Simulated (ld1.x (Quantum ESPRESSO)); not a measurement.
# Pseudopotential generation for Cu: RRKJ, BP86

Do these settings give a usable potential? It is generated, then checked for transferability, scattering, ghosts and hardness.

Program: ld1.x (Quantum ESPRESSO) 7.5. Reference atom: BP86, scalar-relativistic, spherical and spin-unpolarised. All values are calculated.

1 further run of the same task is left out (it didn't finish).

## 1. The atom and the settings

Typed settings, in words:

* element: copper (Cu, Z = 29)
* type: norm-conserving RRKJ (Kleinman–Bylander form)
* frozen core: [Ne]
* valence charge: 19
* reference configuration: 3s2 3p6 3d9 4s0 4p0 (charge +2)
* partial waves: 3s (bound): rc 0.56 bohr; 3p (bound): rc 0.86 bohr; 3d (bound): rc 1.26 bohr
* local potential: all-electron potential smoothed inside 0.74 bohr (lloc = -2)
* core correction: Bessel-smoothed model core, default radius (core density twice the valence density)

An earlier all-electron run gives the scale for the radii.

All-electron outer shells of the reference configuration (BP86, scalar-relativistic, ld1.x):

```
shell  level (eV)  outermost node (bohr)  outermost maximum (bohr)
   2p     -943.04                      –                      0.16
   3s     -140.33                   0.29                      0.61
   3p      -97.67                   0.26                      0.62
   3d      -29.71                      –                      0.60
   4s      -22.19                   0.87                      1.93
   4p      -15.06                   0.94                      2.33
   4f       -3.76                      –                      6.57
```

## 2. Generating the potential

Cu.in

```
 &input
   title='Cu', zed=29., rel=1, dft='BP', iswitch=3,
   config='[Ar] 3d9 4s0 4p0',
   nld=3, rlderiv=1.40, eminld=-12.0, emaxld=5.0, deld=0.04
 /
 &inputp
   pseudotype=2, tm=.false., rho0=0.005, lloc=-2, rcloc=0.74,
   nlcc=.true., new_core_ps=.true.,
   file_pseudopw='Cu.UPF', file_wfcaegen='ae.wfc', file_wfcncgen='nc.wfc', file_beta='beta', file_chi='chi'
 /
3
3S  1  0   2.00   0.00  0.56  0.56  0.0
3P  2  1   6.00   0.00  0.86  0.86  0.0
3D  3  2   9.00   0.00  1.26  1.26  0.0
 &test
   configts(1)='3s2 3p6 3d9 4s0 4p0'
 /
```

On the command line:

```console
$ ld1.x < Cu.in > Cu.out
```

Output in Cu.out (without the banner and most projector matrices):

```text
     Program LD1 v.7.5
     --------------------------- All-electron run ----------------------------

     Cu
     scalar relativistic calculation

     atomic number is 29.00
     dft =BP   lsd =0 sic =0 latt =0  beta=0.20 tr2=1.0E-14
     Exchange-correlation= BP
                           (   1   1   1   1   0   0   0)
     mesh =1199 r(mesh) = 100.25372 a.u. xmin = -7.00 dx = 0.01250
     1 Ry =  13.60569312 eV, c = 137.03599908

     n l     nl                  e(Ry)          e(Ha)          e(eV)
     1 0     1S 1( 2.00)      -652.6416      -326.3208     -8879.6415
     2 0     2S 1( 2.00)       -80.0103       -40.0052     -1088.5961
     2 1     2P 1( 6.00)       -69.3118       -34.6559      -943.0357
     3 0     3S 1( 2.00)       -10.3137        -5.1568      -140.3249
     3 1     3P 1( 6.00)        -7.1787        -3.5894       -97.6716
     3 2     3D 1( 9.00)        -2.1839        -1.0920       -29.7136
     4 0     4S 1( 0.00)        -1.6310        -0.8155       -22.1906
     4 1     4P 1( 0.00)        -1.1072        -0.5536       -15.0640

     final scf error:  3.3E-15 reached in  26 iterations

     Etot =   -3308.544356 Ry,   -1654.272178 Ha,  -45015.039189 eV

     Ekin =    3357.875245 Ry,    1678.937623 Ha,   45686.220135 eV
     Encl =   -7915.717242 Ry,   -3957.858621 Ha, -107698.819646 eV
     Eh   =    1384.077575 Ry,     692.038788 Ha,   18831.334744 eV
     Exc  =    -134.779934 Ry,     -67.389967 Ha,   -1833.774422 eV

     normalization and overlap integrals

     s(1S/1S) =  1.000000  <r> =   0.0521  <r2> =    0.0037  r(max) =   0.0341
     s(2S/2S) =  1.000000  <r> =   0.2352  <r2> =    0.0653  r(max) =   0.1960
     s(2P/2P) =  1.000000  <r> =   0.2064  <r2> =    0.0523  r(max) =   0.1585
     s(3S/3S) =  1.000000  <r> =   0.7100  <r2> =    0.5825  r(max) =   0.6112
     s(3P/3P) =  1.000000  <r> =   0.7451  <r2> =    0.6557  r(max) =   0.6189
     s(3D/3D) =  1.000000  <r> =   0.9209  <r2> =    1.1107  r(max) =   0.5961
     s(4S/4S) =  1.000000  <r> =   2.2584  <r2> =    5.8089  r(max) =   1.9304
     s(4P/4P) =  1.000000  <r> =   2.7580  <r2> =    8.7344  r(max) =   2.3285

     ------------------------ End of All-electron run ------------------------

     --------------------- Generating NC pseudopotential ---------------------

      Generating local potential from pseudized AE potential:
      Matching radius rcloc =   0.7400
      Enforcing V''(0)=0 (lloc=-2)

      Local pseudo, rcloc= 0.747 Estimated cut-off energy=    55.96 Ry

      Computing core charge for nlcc:

       r > 0.33 : true rho core
      Core charge pseudized with two Bessel functions
      Integrated core pseudo-charge :   7.52

      Wfc   3S  rcut= 0.553  Estimated cut-off energy=      138.72 Ry
      Using 4 Bessel functions for this wfc, rho(0) = 0.005
      This function has    0 nodes for 0 < r <    0.553

      Wfc   3P  rcut= 0.867  Estimated cut-off energy=      237.06 Ry
      This function has    0 nodes for 0 < r <    0.867

      Wfc   3D  rcut= 1.262  Estimated cut-off energy=      147.27 Ry
      This function has    0 nodes for 0 < r <    1.262

     ------------------- End of pseudopotential generation -------------------

     [... the all-electron block is printed once more ...]


     Computing logarithmic derivative in   1.40351
     Computing logarithmic derivative in   1.40351
     Computing the partial wave expansion
     R is outside the sphere for l=    0 j= 0.00
     R is outside the sphere for l=    1 j= 0.00
     R is outside the sphere for l=    2 j= 0.00

     ---------------------- Testing the pseudopotential ----------------------

     Cu
     scalar relativistic calculation

     atomic number is 29.00   valence charge is 19.00
     dft =BP   lsd =0 sic =0 latt =0  beta=0.20 tr2=1.0E-14
     mesh =1199 r(mesh) = 100.25372 xmin = -7.00 dx = 0.01250

     n l     nl             e AE (Ry)        e PS (Ry)    De AE-PS (Ry)
     1 0     3S   1( 2.00)      -10.31369      -10.31389        0.00019
     2 1     3P   1( 6.00)       -7.17873       -7.17879        0.00006
     3 2     3D   1( 9.00)       -2.18391       -2.18392        0.00001
     2 0     4S   1( 0.00)       -1.63098       -1.63604        0.00506  !
     3 1     4P   1( 0.00)       -1.10719       -1.10719        0.00001

     eps = 8.9E-15  iter =  5

     Etot =   -3308.544356 Ry,   -1654.272178 Ha,  -45015.039189 eV
     Etotps =  -428.092257 Ry,    -214.046128 Ha,   -5824.491872 eV

     Ekin =     205.459174 Ry,     102.729587 Ha,    2795.414478 eV
     Encl =    -836.383436 Ry,    -418.191718 Ha,  -11379.576367 eV
     Ehrt =     309.658819 Ry,     154.829410 Ha,    4213.122865 eV
     Ecxc =     -83.504852 Ry,     -41.752426 Ha,   -1136.141385 eV
     (Ecc =     -45.565842 Ry,     -22.782921 Ha,    -619.954858 eV)
     Epseu=     -23.321962 Ry,     -11.660981 Ha,    -317.311462 eV

     ---------------------- End of pseudopotential test ----------------------
```

It took 1.2 s on 1 thread, shared host. This counts the later configuration tests of the new file too.

All-electron and pseudo partial waves u(r) = r·R(r), from the program's wave files:

```tsv
r (bohr)	3p AE	3p PS	3d AE	3d PS
0.063	-0.4352	0.0303	0.0373	0.0041
0.126	-0.6576	0.1191	0.1771	0.0315
0.189	-0.4575	0.2596	0.3717	0.0997
0.252	-0.0553	0.4395	0.5670	0.2158
0.315	0.3702	0.6409	0.7332	0.3752
0.378	0.7281	0.8419	0.8595	0.5622
0.441	0.9880	1.0191	0.9461	0.7540
0.504	1.1506	1.1529	0.9971	0.9264
0.567	1.2309	1.2312	1.0190	1.0589
0.630	1.2478	1.2525	1.0186	1.1386
0.693	1.2198	1.2255	1.0023	1.1632
0.756	1.1620	1.1649	0.9748	1.1396
0.819	1.0861	1.0864	0.9400	1.0811
0.882	1.0007	1.0007	0.9007	1.0042
0.945	0.9119	0.9119	0.8590	0.9235
1.008	0.8238	0.8238	0.8163	0.8494
1.071	0.7390	0.7390	0.7735	0.7866
1.134	0.6593	0.6593	0.7314	0.7348
1.197	0.5854	0.5854	0.6903	0.6907
1.260	0.5177	0.5177	0.6506	0.6506
1.323	0.4564	0.4564	0.6125	0.6125
1.386	0.4012	0.4012	0.5760	0.5760
1.449	0.3518	0.3518	0.5412	0.5412
1.512	0.3079	0.3079	0.5081	0.5081
1.575	0.2689	0.2689	0.4767	0.4767
1.638	0.2345	0.2345	0.4470	0.4470
```

## 3. Transferability test

Cu.test.in

```
 &input
   title='Cu', zed=29., rel=1, dft='BP', iswitch=2,
   config='[Ar] 3d9 4s0 4p0'
 /
 &test
   file_pseudo='Cu.UPF', nconf=8,
   configts(1)='3s2 3p6 3d9 4s0 4p0',
   configts(2)='3s2 3p6 3d10 4s1 4p0',
   configts(3)='3s2 3p6 3d10 4s0 4p0',
   configts(4)='3s2 3p6 3d8 4s0 4p0',
   configts(5)='3s2 3p6 3d9 4s1 4p0',
   configts(6)='3s2 3p6 3d9 4s1 4p1',
   configts(7)='3s2 3p5 3d10 4s1 4p0',
   configts(8)='3s2 3p6 3d10 4s0.5 4p0'
 /
```

On the command line:

```console
$ ld1.x < Cu.test.in > Cu.test.out
```

Cu.test.out, the pseudopotential blocks:

```text
     ---------------------- Testing the pseudopotential ----------------------

     Cu
     scalar relativistic calculation

     atomic number is 29.00   valence charge is 19.00
     dft =BP   lsd =0 sic =0 latt =0  beta=0.20 tr2=1.0E-14
     mesh =1199 r(mesh) = 100.25372 xmin = -7.00 dx = 0.01250

     n l     nl             e AE (Ry)        e PS (Ry)    De AE-PS (Ry)
     1 0     3S   1( 2.00)      -10.31369      -10.31389        0.00019
     2 1     3P   1( 6.00)       -7.17873       -7.17879        0.00006
     3 2     3D   1( 9.00)       -2.18391       -2.18392        0.00001
     2 0     4S   1( 0.00)       -1.63098       -1.63604        0.00506  !
     3 1     4P   1( 0.00)       -1.10719       -1.10719        0.00001

     eps = 5.0E-15  iter = 28

     Etot =   -3308.544356 Ry,   -1654.272178 Ha,  -45015.039189 eV
     Etotps =  -428.092259 Ry,    -214.046130 Ha,   -5824.491907 eV

     Ekin =     205.459172 Ry,     102.729586 Ha,    2795.414446 eV
     Encl =    -836.383437 Ry,    -418.191718 Ha,  -11379.576373 eV
     Ehrt =     309.658819 Ry,     154.829410 Ha,    4213.122870 eV
     Ecxc =     -83.504852 Ry,     -41.752426 Ha,   -1136.141386 eV
     (Ecc =     -45.565842 Ry,     -22.782921 Ha,    -619.954858 eV)
     Epseu=     -23.321962 Ry,     -11.660981 Ha,    -317.311464 eV

     ---------------------- End of pseudopotential test ----------------------

     ---------------------- Testing the pseudopotential ----------------------

     Cu
     [...]
     n l     nl             e AE (Ry)        e PS (Ry)    De AE-PS (Ry)
     1 0     3S   1( 2.00)       -8.43985       -8.43594       -0.00391
     2 1     3P   1( 6.00)       -5.31230       -5.30840       -0.00390
     3 2     3D   1(10.00)       -0.38245       -0.38023       -0.00222
     2 0     4S   1( 1.00)       -0.35260       -0.35422        0.00162
     3 1     4P   1( 0.00)       -0.05590       -0.05549       -0.00041

     eps = 5.5E-15  iter = 25

     Etot =   -3310.729878 Ry,   -1655.364939 Ha,  -45044.774734 eV
     Etotps =  -430.279484 Ry,    -215.139742 Ha,   -5854.250620 eV
     dEtot_ae =      -2.185522 Ry
     dEtot_ps =      -2.187225 Ry,   Delta E=       0.001703 Ry

     [...]
     ---------------------- End of pseudopotential test ----------------------

     ---------------------- Testing the pseudopotential ----------------------

     Cu
     [...]
     n l     nl             e AE (Ry)        e PS (Ry)    De AE-PS (Ry)
     1 0     3S   1( 2.00)       -9.06940       -9.06485       -0.00455
     2 1     3P   1( 6.00)       -5.94440       -5.93974       -0.00466
     3 2     3D   1(10.00)       -1.01277       -1.01162       -0.00116
     2 0     4S   1( 0.00)       -0.87677       -0.87930        0.00253
     3 1     4P   1( 0.00)       -0.47369       -0.47344       -0.00024

     eps = 5.5E-15  iter = 21

     Etot =   -3310.119832 Ry,   -1655.059916 Ha,  -45036.474633 eV
     Etotps =  -429.667289 Ry,    -214.833644 Ha,   -5845.921274 eV
     dEtot_ae =      -1.575476 Ry
     dEtot_ps =      -1.575029 Ry,   Delta E=      -0.000447 Ry

     [...]
     ---------------------- End of pseudopotential test ----------------------

     ---------------------- Testing the pseudopotential ----------------------

     Cu
     [...]
     n l     nl             e AE (Ry)        e PS (Ry)    De AE-PS (Ry)
     1 0     3S   1( 2.00)      -11.81206      -11.81853        0.00647  !
     2 1     3P   1( 6.00)       -8.66128       -8.66771        0.00643  !
     3 2     3D   1( 8.00)       -3.59950       -3.59623       -0.00328
     2 0     4S   1( 0.00)       -2.51088       -2.52091        0.01003  !
     3 1     4P   1( 0.00)       -1.88067       -1.88229        0.00161

     eps = 5.1E-15  iter = 29

     Etot =   -3305.671126 Ry,   -1652.835563 Ha,  -44975.946905 eV
     Etotps =  -425.219764 Ry,    -212.609882 Ha,   -5785.409618 eV
     dEtot_ae =       2.873230 Ry
     dEtot_ps =       2.872495 Ry,   Delta E=       0.000735 Ry

     [...]
     ---------------------- End of pseudopotential test ----------------------

     ---------------------- Testing the pseudopotential ----------------------

     Cu
     [...]
     n l     nl             e AE (Ry)        e PS (Ry)    De AE-PS (Ry)
     1 0     3S   1( 2.00)       -9.51907       -9.51739       -0.00168
     2 1     3P   1( 6.00)       -6.38308       -6.38150       -0.00158
     3 2     3D   1( 9.00)       -1.39823       -1.39522       -0.00302
     2 0     4S   1( 1.00)       -1.01380       -1.01704        0.00325
     3 1     4P   1( 0.00)       -0.57237       -0.57170       -0.00067

     eps = 3.1E-16  iter = 14

     Etot =   -3309.866527 Ry,   -1654.933264 Ha,  -45033.028245 eV
     Etotps =  -429.418648 Ry,    -214.709324 Ha,   -5842.538344 eV
     dEtot_ae =      -1.322171 Ry
     dEtot_ps =      -1.326389 Ry,   Delta E=       0.004217 Ry

     [...]
     ---------------------- End of pseudopotential test ----------------------

     ---------------------- Testing the pseudopotential ----------------------

     Cu
     [...]
     n l     nl             e AE (Ry)        e PS (Ry)    De AE-PS (Ry)
     1 0     3S   1( 2.00)       -8.98174       -8.98050       -0.00124
     2 1     3P   1( 6.00)       -5.84517       -5.84407       -0.00110
     3 2     3D   1( 9.00)       -0.86150       -0.85856       -0.00294
     2 0     4S   1( 1.00)       -0.53770       -0.54062        0.00291
     3 1     4P   1( 1.00)       -0.16607       -0.16576       -0.00032

     eps = 4.9E-15  iter = 35

     Etot =   -3310.227847 Ry,   -1655.113924 Ha,  -45037.944260 eV
     Etotps =  -429.779528 Ry,    -214.889764 Ha,   -5847.448375 eV
     dEtot_ae =      -1.683492 Ry
     dEtot_ps =      -1.687269 Ry,   Delta E=       0.003778 Ry

     [...]
     ---------------------- End of pseudopotential test ----------------------

     ---------------------- Testing the pseudopotential ----------------------

     Cu
     [...]
     n l     nl             e AE (Ry)        e PS (Ry)    De AE-PS (Ry)
     1 0     3S   1( 2.00)       -9.59916       -9.61447        0.01531  !
     2 1     3P   1( 5.00)       -6.46207       -6.47401        0.01194  !
     3 2     3D   1(10.00)       -1.45800       -1.46057        0.00256
     2 0     4S   1( 1.00)       -1.02075       -1.02275        0.00200
     3 1     4P   1( 0.00)       -0.57478       -0.57346       -0.00132

     eps = 5.3E-15  iter = 23

     Etot =   -3304.874181 Ry,   -1652.437090 Ha,  -44965.103911 eV
     Etotps =  -424.418692 Ry,    -212.209346 Ha,   -5774.510479 eV
     dEtot_ae =       3.670175 Ry
     dEtot_ps =       3.673567 Ry,   Delta E=      -0.003392 Ry

     [...]
     ---------------------- End of pseudopotential test ----------------------

     ---------------------- Testing the pseudopotential ----------------------

     Cu
     [...]
     n l     nl             e AE (Ry)        e PS (Ry)    De AE-PS (Ry)
     1 0     3S   1( 2.00)       -8.73978       -8.73555       -0.00423
     2 1     3P   1( 6.00)       -5.61341       -5.60915       -0.00426
     3 2     3D   1(10.00)       -0.68335       -0.68159       -0.00176
     2 0     4S   1( 0.50)       -0.60775       -0.60983        0.00208
     3 1     4P   1( 0.00)       -0.25444       -0.25409       -0.00036

     eps = 6.0E-15  iter = 23

     Etot =   -3310.490662 Ry,   -1655.245331 Ha,  -45041.520035 eV
     Etotps =  -430.039312 Ry,    -215.019656 Ha,   -5850.982904 eV
     dEtot_ae =      -1.946306 Ry
     dEtot_ps =      -1.947052 Ry,   Delta E=       0.000746 Ry

     [...]
     ---------------------- End of pseudopotential test ----------------------
```

The tests as a table, with energies relative to 3s2 3p6 3d9 4s0 4p0.

| valence configuration | charge | ΔE all-electron (eV) | error AE − PS (meV) |
| --- | --- | --- | --- |
| 3s2 3p6 3d10 4s1 4p0 | 0 | -29.736 | +23 |
| 3s2 3p6 3d10 4s0 4p0 | +1 | -21.435 | -6.1 |
| 3s2 3p6 3d8 4s0 4p0 | +3 | 39.092 | +10 |
| 3s2 3p6 3d9 4s1 4p0 | +1 | -17.989 | +57 |
| 3s2 3p6 3d9 4s1 4p1 | 0 | -22.905 | +51 |
| 3s2 3p5 3d10 4s1 4p0 | +1 | 49.935 | -46 |
| 3s2 3p6 3d10 4s0.5 4p0 | +0.5 | -26.481 | +10 |

## 4. Scattering by logarithmic derivatives

Taken from the files of the generation run. The phase is arctan(r·u′/u) with u = r·R, unwrapped, with energies in Ry. A pole is an energy at which the radial function vanishes at the test radius. The pseudo phase is shifted by a multiple of π to meet the all-electron one at the reference energy. Levels narrower than the energy grid can be missing from the poles. The last column is the largest difference on the grid between −1 and +1 Ry.

| channel | radius (bohr) | reference (Ry) | poles AE | poles PS | window around the reference with phases within 0.05 rad (Ry) | largest difference near zero (rad) |
| --- | --- | --- | --- | --- | --- | --- |
| s | 1.40 | -10.31 | -9.77 | -9.77 | below 1.5 | 0.038 |
| p | 1.40 | -7.18 | -6.43 | -6.43 | the whole range | 0.000 |
| d | 1.40 | -2.18 | -0.96 | -0.93 | below 2.7 | 0.018 |

Phases (rad) along the scan:

```tsv
E (Ry)	s AE	s PS	d AE	d PS
-12.00	1.173	1.173	1.351	1.352
-11.52	1.060	1.059	1.346	1.347
-11.04	0.683	0.681	1.340	1.341
-10.56	-0.882	-0.883	1.334	1.335
-10.08	-1.463	-1.464	1.327	1.328
-9.60	-1.609	-1.609	1.319	1.320
-9.12	-1.675	-1.675	1.311	1.312
-8.64	-1.715	-1.715	1.302	1.303
-8.16	-1.744	-1.744	1.291	1.292
-7.68	-1.767	-1.767	1.279	1.280
-7.20	-1.787	-1.787	1.265	1.266
-6.72	-1.806	-1.806	1.248	1.250
-6.24	-1.824	-1.825	1.228	1.230
-5.76	-1.843	-1.843	1.203	1.206
-5.28	-1.862	-1.862	1.171	1.174
-4.80	-1.882	-1.883	1.127	1.131
-4.32	-1.905	-1.906	1.063	1.067
-3.84	-1.929	-1.931	0.959	0.965
-3.36	-1.958	-1.960	0.760	0.767
-2.88	-1.991	-1.993	0.291	0.298
-2.40	-2.029	-2.033	-0.614	-0.613
-1.92	-2.076	-2.080	-1.202	-1.201
-1.44	-2.133	-2.139	-1.446	-1.443
-0.96	-2.204	-2.213	-1.571	-1.566
-0.48	-2.296	-2.309	-1.651	-1.642
0.00	-2.416	-2.434	-1.708	-1.698
0.48	-2.575	-2.602	-1.756	-1.742
0.96	-2.785	-2.822	-1.799	-1.780
1.44	-3.045	-3.093	-1.841	-1.817
1.92	-3.333	-3.386	-1.884	-1.853
2.40	-3.607	-3.657	-1.931	-1.891
2.88	-3.834	-3.878	-1.986	-1.931
3.36	-4.010	-4.046	-2.051	-1.978
3.84	-4.142	-4.172	-2.134	-2.032
4.32	-4.243	-4.267	-2.242	-2.096
4.80	-4.320	-4.341	-2.388	-2.177
```

## 5. Cutoff and ghost test in a Bessel basis

This step uses the generator's waves and projectors in a separate script. Basis: spherical Bessel functions vanishing at 20 bohr, q² up to the cutoff; potential fixed at the reference.

Even at 400 Ry an occupied level stays 9 mRy from its reference, so no cutoffs are read. The ghost test is not conclusive.

## 6. What came out

| quantity | value |
| --- | --- |
| cutoffs | not determined |
| bound ghosts | not determined |
| largest test error (AE − PS) | +57 meV, for 3s2 3p6 3d9 4s1 4p0 |
| largest phase difference near zero energy, channels read | 0.038 rad |

**Reading.** By total energies transferability is fair: the largest error is 57 meV on 18.0 eV, for 3s2 3p6 3d9 4s1 4p0. Even at 400 Ry an occupied level stays 9 mRy from its reference, so no cutoffs are read. Ghosts could not be judged. Of the channels read, s scatters worst near zero energy, by up to 0.04 rad. All of this concerns the isolated atom, not yet a solid.
